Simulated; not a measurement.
# Beryllium, beta-Sn type under PBE: structure, energy and stiffness, part 2 of 2

What does PBE give for beryllium in the beta-Sn type structure? We relax it, solve it on a dense k-mesh, switch on spin-orbit coupling, then scale the cell to 7 volumes from 88 to 112 % of the relaxed one and try a fit of the equation of state. The k-meshes are 16×16×11 for the relaxation; 30×30×15 for the dense run; 18×18×9 for spin-orbit coupling; 30×30×15 for the volumes.

DFT, PBE, plane waves (420 eV) with PAW, scalar-relativistic. The steps go on from the part before.

## (5) At 88 % of the relaxed volume

Contents of input.yaml:

```yaml
crystal:
  lattice:
    - [-1.4612459908, 1.1978267167, 1.0690011937]
    - [1.1978267167, -1.4612459908, 1.0690011937]
    - [2.639839657, 2.639839657, -1.5514540767]
  atoms:
    - { symbol: Be, position: [0.9583858667, 0.0416141333, 1.0] }
    - { symbol: Be, position: [0.7916141333, 0.2083858667, 0.5] }
hamiltonian:
  xc: pbe
  pseudopotentials:
    kind: paw
    paw:
      Be: "pseudopotentials/Be.paw"
basis:
  ecutwfc: 420
  fft_grid_basis: typed
kpoints:
  mp_grid: { grid: [30, 30, 15], shift: [0, 0, 0] }
magnetization:
  spin_polarized: false
scf:
  occupations: { method: fermi_dirac, width: 0.1 }
output:
  stress: true
```

The program printed (excerpt; [...] marks lines left out):

```text
[...]
Pseudopotentials: kind: paw
Pseudopotential: Be, paw, valence charge 2, recommended cutoff 420 eV (normal), <dir>
Functional definition: PBE
[...]
Crystal: 2 atoms, lattice volume = 13.921 Å³
Basis set: ecut = 420 eV, 287 PW (Γ)
Bands: 6, of which v1, the nominal top of the filled ones, is band 2 counted from 1 (1 counted from 0)
Symmetry: 4 space group operations
Space group: C2/c (ITA 15), of the structure as read, at distance tolerance 2.4e-5 Å
k-points: 3496 of 13500
[...]
SCF iter   1: F=—  HF=-185.425699 eV  |F-HF|=—  |Δ(HF+E_count)|=         —  Δρ=1.55e-3  dr2=2.04e-4  ethr=1.77e-3  ⟨swp⟩=5.3  Hψ=181264  notcnv=0
[...]
SCF iter   6: F=-185.425789 eV  HF=-185.425789 eV  |F-HF|=2.84e-14  |Δ(HF+E_count)|=  1.93e-12  Δρ=2.89e-8  dr2=6.72e-14  ethr=1.00e-12  ⟨swp⟩=1.0  Hψ=52578  notcnv=0
[...]
SCF converged after 6 iterations
Free energy (F): -185.425789 eV
[...]
E sigma→0 (E₀):  -185.424026 eV
Entropy (-TS):   -0.003527 eV (-1.763 meV/atom)
Fermi energy:    9.336538 eV
[...]
--- Stress (GPa, compression-positive) ---
       19.939606       1.570725       0.337303
        1.570725      19.939606       0.337303
        0.337303       0.337303      18.512769
  P = ⅓ Tr σ = 19.4640 GPa (194.640 kbar)
```

Wall time 43 s (1 thread of an x86-64 CPU, shared host); peak memory 0.87 GiB.

## (6) At 92 % of the relaxed volume

Changes to input.yaml since step 5:

```diff
@@ -2,5 +2,5 @@
   lattice:
-    - [-1.4612459908, 1.1978267167, 1.0690011937]
-    - [1.1978267167, -1.4612459908, 1.0690011937]
-    - [2.639839657, 2.639839657, -1.5514540767]
+    - [-1.4830588483, 1.2157073635, 1.084958788]
+    - [1.2157073635, -1.4830588483, 1.084958788]
+    - [2.6792460586, 2.6792460586, -1.5746135221]
   atoms:
```

The program printed (excerpt; [...] marks lines left out):

```text
[...]
[... 3 set-up lines as earlier in the session ...]
[...]
Crystal: 2 atoms, lattice volume = 14.554 Å³
Basis set: ecut = 420 eV, 287 PW (Γ)
Bands: 6, of which v1, the nominal top of the filled ones, is band 2 counted from 1 (1 counted from 0)
[... 2 set-up lines as earlier in the session ...]
k-points: 3496 of 13500
[...]
SCF iter   1: F=—  HF=-185.487038 eV  |F-HF|=—  |Δ(HF+E_count)|=         —  Δρ=1.51e-3  dr2=2.19e-4  ethr=1.77e-3  ⟨swp⟩=5.4  Hψ=181240  notcnv=0
[...]
SCF iter   6: F=-185.487072 eV  HF=-185.487072 eV  |F-HF|=2.84e-14  |Δ(HF+E_count)|=  3.52e-12  Δρ=2.94e-8  dr2=7.65e-14  ethr=1.00e-12  ⟨swp⟩=1.0  Hψ=52545  notcnv=0
[...]
SCF converged after 6 iterations
Free energy (F): -185.487072 eV
[...]
E sigma→0 (E₀):  -185.485289 eV
Entropy (-TS):   -0.003565 eV (-1.782 meV/atom)
Fermi energy:    8.904096 eV
[...]
--- Stress (GPa, compression-positive) ---
       12.114247       1.061545       0.214524
        1.061545      12.114247       0.214524
        0.214524       0.214524      11.167867
  P = ⅓ Tr σ = 11.7988 GPa (117.988 kbar)
```

It took 41 s on 1 thread of an x86-64 CPU, shared host; peak memory 0.89 GiB.

## (7) At 96 % of the relaxed volume

Changes to input.yaml since step 6:

```diff
@@ -2,5 +2,5 @@
   lattice:
-    - [-1.4830588483, 1.2157073635, 1.084958788]
-    - [1.2157073635, -1.4830588483, 1.084958788]
-    - [2.6792460586, 2.6792460586, -1.5746135221]
+    - [-1.5042482661, 1.2330769583, 1.1004602936]
+    - [1.2330769583, -1.5042482661, 1.1004602936]
+    - [2.7175261741, 2.7175261741, -1.5971110405]
   atoms:
```

The program printed (excerpt; [...] marks lines left out):

```text
[...]
[... 3 set-up lines as earlier in the session ...]
[...]
Crystal: 2 atoms, lattice volume = 15.187 Å³
Basis set: ecut = 420 eV, 299 PW (Γ)
Bands: 6, of which v1, the nominal top of the filled ones, is band 2 counted from 1 (1 counted from 0)
[... 2 set-up lines as earlier in the session ...]
k-points: 3496 of 13500
[...]
SCF iter   1: F=—  HF=-185.520632 eV  |F-HF|=—  |Δ(HF+E_count)|=         —  Δρ=1.40e-3  dr2=2.06e-4  ethr=1.77e-3  ⟨swp⟩=5.4  Hψ=181359  notcnv=0
[...]
SCF iter   6: F=-185.520634 eV  HF=-185.520634 eV  |F-HF|=2.84e-14  |Δ(HF+E_count)|=  3.72e-12  Δρ=2.75e-8  dr2=7.30e-14  ethr=1.00e-12  ⟨swp⟩=1.0  Hψ=52525  notcnv=0
[...]
SCF converged after 6 iterations
Free energy (F): -185.520634 eV
[...]
E sigma→0 (E₀):  -185.518829 eV
Entropy (-TS):   -0.003609 eV (-1.805 meV/atom)
Fermi energy:    8.503218 eV
[...]
--- Stress (GPa, compression-positive) ---
        5.565408       0.629522       0.110577
        0.629522       5.565408       0.110577
        0.110577       0.110577       5.026179
  P = ⅓ Tr σ = 5.3857 GPa (53.857 kbar)
```

It took 34 s on 1 thread of an x86-64 CPU, shared host; peak memory 0.91 GiB.

## (8) At 100 % of the relaxed volume

Changes to input.yaml since step 7:

```diff
@@ -2,5 +2,5 @@
   lattice:
-    - [-1.5042482661, 1.2330769583, 1.1004602936]
-    - [1.2330769583, -1.5042482661, 1.1004602936]
-    - [2.7175261741, 2.7175261741, -1.5971110405]
+    - [-1.5248569677, 1.2499705228, 1.1155369656]
+    - [1.2499705228, -1.5248569677, 1.1155369656]
+    - [2.7547571865, 2.7547571865, -1.6189919929]
   atoms:
```

The program printed (excerpt; [...] marks lines left out):

```text
[...]
[... 3 set-up lines as earlier in the session ...]
[...]
Crystal: 2 atoms, lattice volume = 15.819 Å³
Basis set: ecut = 420 eV, 311 PW (Γ)
Bands: 6, of which v1, the nominal top of the filled ones, is band 2 counted from 1 (1 counted from 0)
[... 2 set-up lines as earlier in the session ...]
k-points: 3496 of 13500
[...]
SCF iter   1: F=—  HF=-185.530984 eV  |F-HF|=—  |Δ(HF+E_count)|=         —  Δρ=1.20e-3  dr2=1.60e-4  ethr=1.77e-3  ⟨swp⟩=5.4  Hψ=181516  notcnv=0
[...]
SCF iter   6: F=-185.530976 eV  HF=-185.530976 eV  |F-HF|=1.99e-13  |Δ(HF+E_count)|=  3.87e-12  Δρ=2.27e-8  dr2=5.21e-14  ethr=1.00e-12  ⟨swp⟩=1.0  Hψ=52472  notcnv=0
[...]
SCF converged after 6 iterations
Free energy (F): -185.530976 eV
[...]
E sigma→0 (E₀):  -185.529147 eV
Entropy (-TS):   -0.003659 eV (-1.829 meV/atom)
Fermi energy:    8.130410 eV
[...]
--- Stress (GPa, compression-positive) ---
        0.067797       0.261235       0.022464
        0.261235       0.067797       0.022464
        0.022464       0.022464      -0.127641
  P = ⅓ Tr σ = 0.0027 GPa (0.027 kbar)
```

It took 42 s on 1 thread of an x86-64 CPU, shared host; peak memory 0.92 GiB.

## (9) At 104 % of the relaxed volume

Changes to input.yaml since step 8:

```diff
@@ -2,5 +2,5 @@
   lattice:
-    - [-1.5248569677, 1.2499705228, 1.1155369656]
-    - [1.2499705228, -1.5248569677, 1.1155369656]
-    - [2.7547571865, 2.7547571865, -1.6189919929]
+    - [-1.5449231763, 1.2664193896, 1.130216767]
+    - [1.2664193896, -1.5449231763, 1.130216767]
+    - [2.7910081488, 2.7910081488, -1.6402969624]
   atoms:
```

The program printed (excerpt; [...] marks lines left out):

```text
[...]
[... 3 set-up lines as earlier in the session ...]
[...]
Crystal: 2 atoms, lattice volume = 16.452 Å³
Basis set: ecut = 420 eV, 313 PW (Γ)
Bands: 6, of which v1, the nominal top of the filled ones, is band 2 counted from 1 (1 counted from 0)
[... 2 set-up lines as earlier in the session ...]
k-points: 3496 of 13500
[...]
SCF iter   1: F=—  HF=-185.521794 eV  |F-HF|=—  |Δ(HF+E_count)|=         —  Δρ=9.67e-4  dr2=1.02e-4  ethr=1.77e-3  ⟨swp⟩=5.4  Hψ=182365  notcnv=0
[...]
SCF iter   6: F=-185.521784 eV  HF=-185.521784 eV  |F-HF|=2.84e-14  |Δ(HF+E_count)|=  3.58e-12  Δρ=1.95e-8  dr2=3.84e-14  ethr=1.00e-12  ⟨swp⟩=1.0  Hψ=52449  notcnv=0
[...]
SCF converged after 6 iterations
Free energy (F): -185.521784 eV
[...]
E sigma→0 (E₀):  -185.519927 eV
Entropy (-TS):   -0.003714 eV (-1.857 meV/atom)
Fermi energy:    7.782680 eV
[...]
--- Stress (GPa, compression-positive) ---
       -4.560904      -0.051863      -0.052432
       -0.051863      -4.560904      -0.052432
       -0.052432      -0.052432      -4.462544
  P = ⅓ Tr σ = -4.5281 GPa (-45.281 kbar)
```

Wall time 40 s (1 thread of an x86-64 CPU, shared host); peak memory 0.92 GiB.

## (10) At 108 % of the relaxed volume

Changes to input.yaml since step 9:

```diff
@@ -2,5 +2,5 @@
   lattice:
-    - [-1.5449231763, 1.2664193896, 1.130216767]
-    - [1.2664193896, -1.5449231763, 1.130216767]
-    - [2.7910081488, 2.7910081488, -1.6402969624]
+    - [-1.5644812421, 1.2824517168, 1.1445248273]
+    - [1.2824517168, -1.5644812421, 1.1445248273]
+    - [2.8263411167, 2.8263411167, -1.6610624195]
   atoms:
```

The program printed (excerpt; [...] marks lines left out):

```text
[...]
[... 3 set-up lines as earlier in the session ...]
[...]
Crystal: 2 atoms, lattice volume = 17.085 Å³
Basis set: ecut = 420 eV, 313 PW (Γ)
Bands: 6, of which v1, the nominal top of the filled ones, is band 2 counted from 1 (1 counted from 0)
[... 1 set-up line as earlier in the session ...]
Space group: C2/c (ITA 15), of the structure as read, at distance tolerance 2.6e-5 Å
k-points: 3496 of 13500
[...]
SCF iter   1: F=—  HF=-185.496156 eV  |F-HF|=—  |Δ(HF+E_count)|=         —  Δρ=7.75e-4  dr2=6.04e-5  ethr=1.77e-3  ⟨swp⟩=5.4  Hψ=182907  notcnv=0
[...]
SCF iter   6: F=-185.496145 eV  HF=-185.496145 eV  |F-HF|=0.00e0  |Δ(HF+E_count)|=  1.76e-12  Δρ=1.71e-8  dr2=2.66e-14  ethr=1.00e-12  ⟨swp⟩=1.0  Hψ=52454  notcnv=0
[...]
SCF converged after 6 iterations
Free energy (F): -185.496145 eV
[...]
E sigma→0 (E₀):  -185.494257 eV
Entropy (-TS):   -0.003775 eV (-1.888 meV/atom)
Fermi energy:    7.457417 eV
[...]
--- Stress (GPa, compression-positive) ---
       -8.463808      -0.321074      -0.116646
       -0.321074      -8.463808      -0.116646
       -0.116646      -0.116646      -8.113263
  P = ⅓ Tr σ = -8.3470 GPa (-83.470 kbar)
```

It took 40 s on 1 thread of an x86-64 CPU, shared host; peak memory 0.94 GiB.

## (11) At 112 % of the relaxed volume

Changes to input.yaml since step 10:

```diff
@@ -2,5 +2,5 @@
   lattice:
-    - [-1.5644812421, 1.2824517168, 1.1445248273]
-    - [1.2824517168, -1.5644812421, 1.1445248273]
-    - [2.8263411167, 2.8263411167, -1.6610624195]
+    - [-1.5835621622, 1.2980929134, 1.1584838229]
+    - [1.2980929134, -1.5835621622, 1.1584838229]
+    - [2.8608120886, 2.8608120886, -1.6813212749]
   atoms:
```

The program printed (excerpt; [...] marks lines left out):

```text
[...]
[... 3 set-up lines as earlier in the session ...]
[...]
Crystal: 2 atoms, lattice volume = 17.718 Å³
Basis set: ecut = 420 eV, 313 PW (Γ)
Bands: 6, of which v1, the nominal top of the filled ones, is band 2 counted from 1 (1 counted from 0)
[... 2 set-up lines as earlier in the session ...]
k-points: 3496 of 13500
[...]
SCF iter   1: F=—  HF=-185.456647 eV  |F-HF|=—  |Δ(HF+E_count)|=         —  Δρ=6.87e-4  dr2=4.35e-5  ethr=1.77e-3  ⟨swp⟩=5.4  Hψ=183599  notcnv=0
[...]
SCF iter   6: F=-185.456637 eV  HF=-185.456637 eV  |F-HF|=1.14e-13  |Δ(HF+E_count)|=  6.25e-13  Δρ=1.58e-8  dr2=2.19e-14  ethr=1.00e-12  ⟨swp⟩=1.0  Hψ=52448  notcnv=0
[...]
SCF converged after 6 iterations
Free energy (F): -185.456637 eV
[...]
E sigma→0 (E₀):  -185.454715 eV
Entropy (-TS):   -0.003843 eV (-1.921 meV/atom)
Fermi energy:    7.152405 eV
[...]
--- Stress (GPa, compression-positive) ---
      -11.758285      -0.553634      -0.171979
       -0.553634     -11.758285      -0.171979
       -0.171979      -0.171979     -11.190272
  P = ⅓ Tr σ = -11.5689 GPa (-115.689 kbar)
```

Wall time 42 s (1 thread of an x86-64 CPU, shared host); peak memory 0.96 GiB.

## (12) The equation of state

The cell was scaled evenly, with its shape and the fractional positions fixed.

| V (Å³/atom) | E − E₀ (meV/atom) | P from the stress (GPa) | P from the fit (GPa) |
| --- | --- | --- | --- |
| 6.961 | 52.6 | 19.46 | 19.44 |
| 7.277 | 21.9 | 11.80 | 11.80 |
| 7.593 | 5.2 | 5.39 | 5.38 |
| 7.910 | 0.0 | 0.00 | 0.00 |
| 8.226 | 4.6 | -4.53 | -4.54 |
| 8.542 | 17.4 | -8.35 | -8.36 |
| 8.859 | 37.2 | -11.57 | -11.57 |

Fit (Birch-Murnaghan, third order): V₀ = 7.909 Å³/atom, B₀ = 123 GPa, B₀′ = 3.3, largest residual 0.01 meV/atom.

## (13) Summary of results

This closing draws on all 2 parts.

```
                      quantity                                   value
space group (spins left aside)                      P6_3/mmc (No. 194)
             conventional cell  a = 2.265 Å, c = 3.560 Å (c/a = 1.572)
                        volume                           7.910 Å³/atom
             shortest distance                                 2.209 Å
               gap on the mesh            none (levels filled in part)
                   V₀, B₀, B₀′             7.909 Å³/atom, 123 GPa, 3.3
```

In words: From the guessed start the volume shrank by 7.1 % in 18 steps. What began as beta-Sn type has relaxed into hcp. What follows belongs to that structure, not to the type named at the start. The mesh has less symmetry than the lattice, which may have let the distortion in. No gap shows: it is a metal or semimetal at this level. The total energy of the spin-orbit run (on a coarser mesh) lies +2 meV/atom from the scalar one; mesh and treatment of the core enter this figure, so it is no spin-orbit energy. The fitted modulus is 123 GPa; letting shape and positions relax at each volume could only lower it.
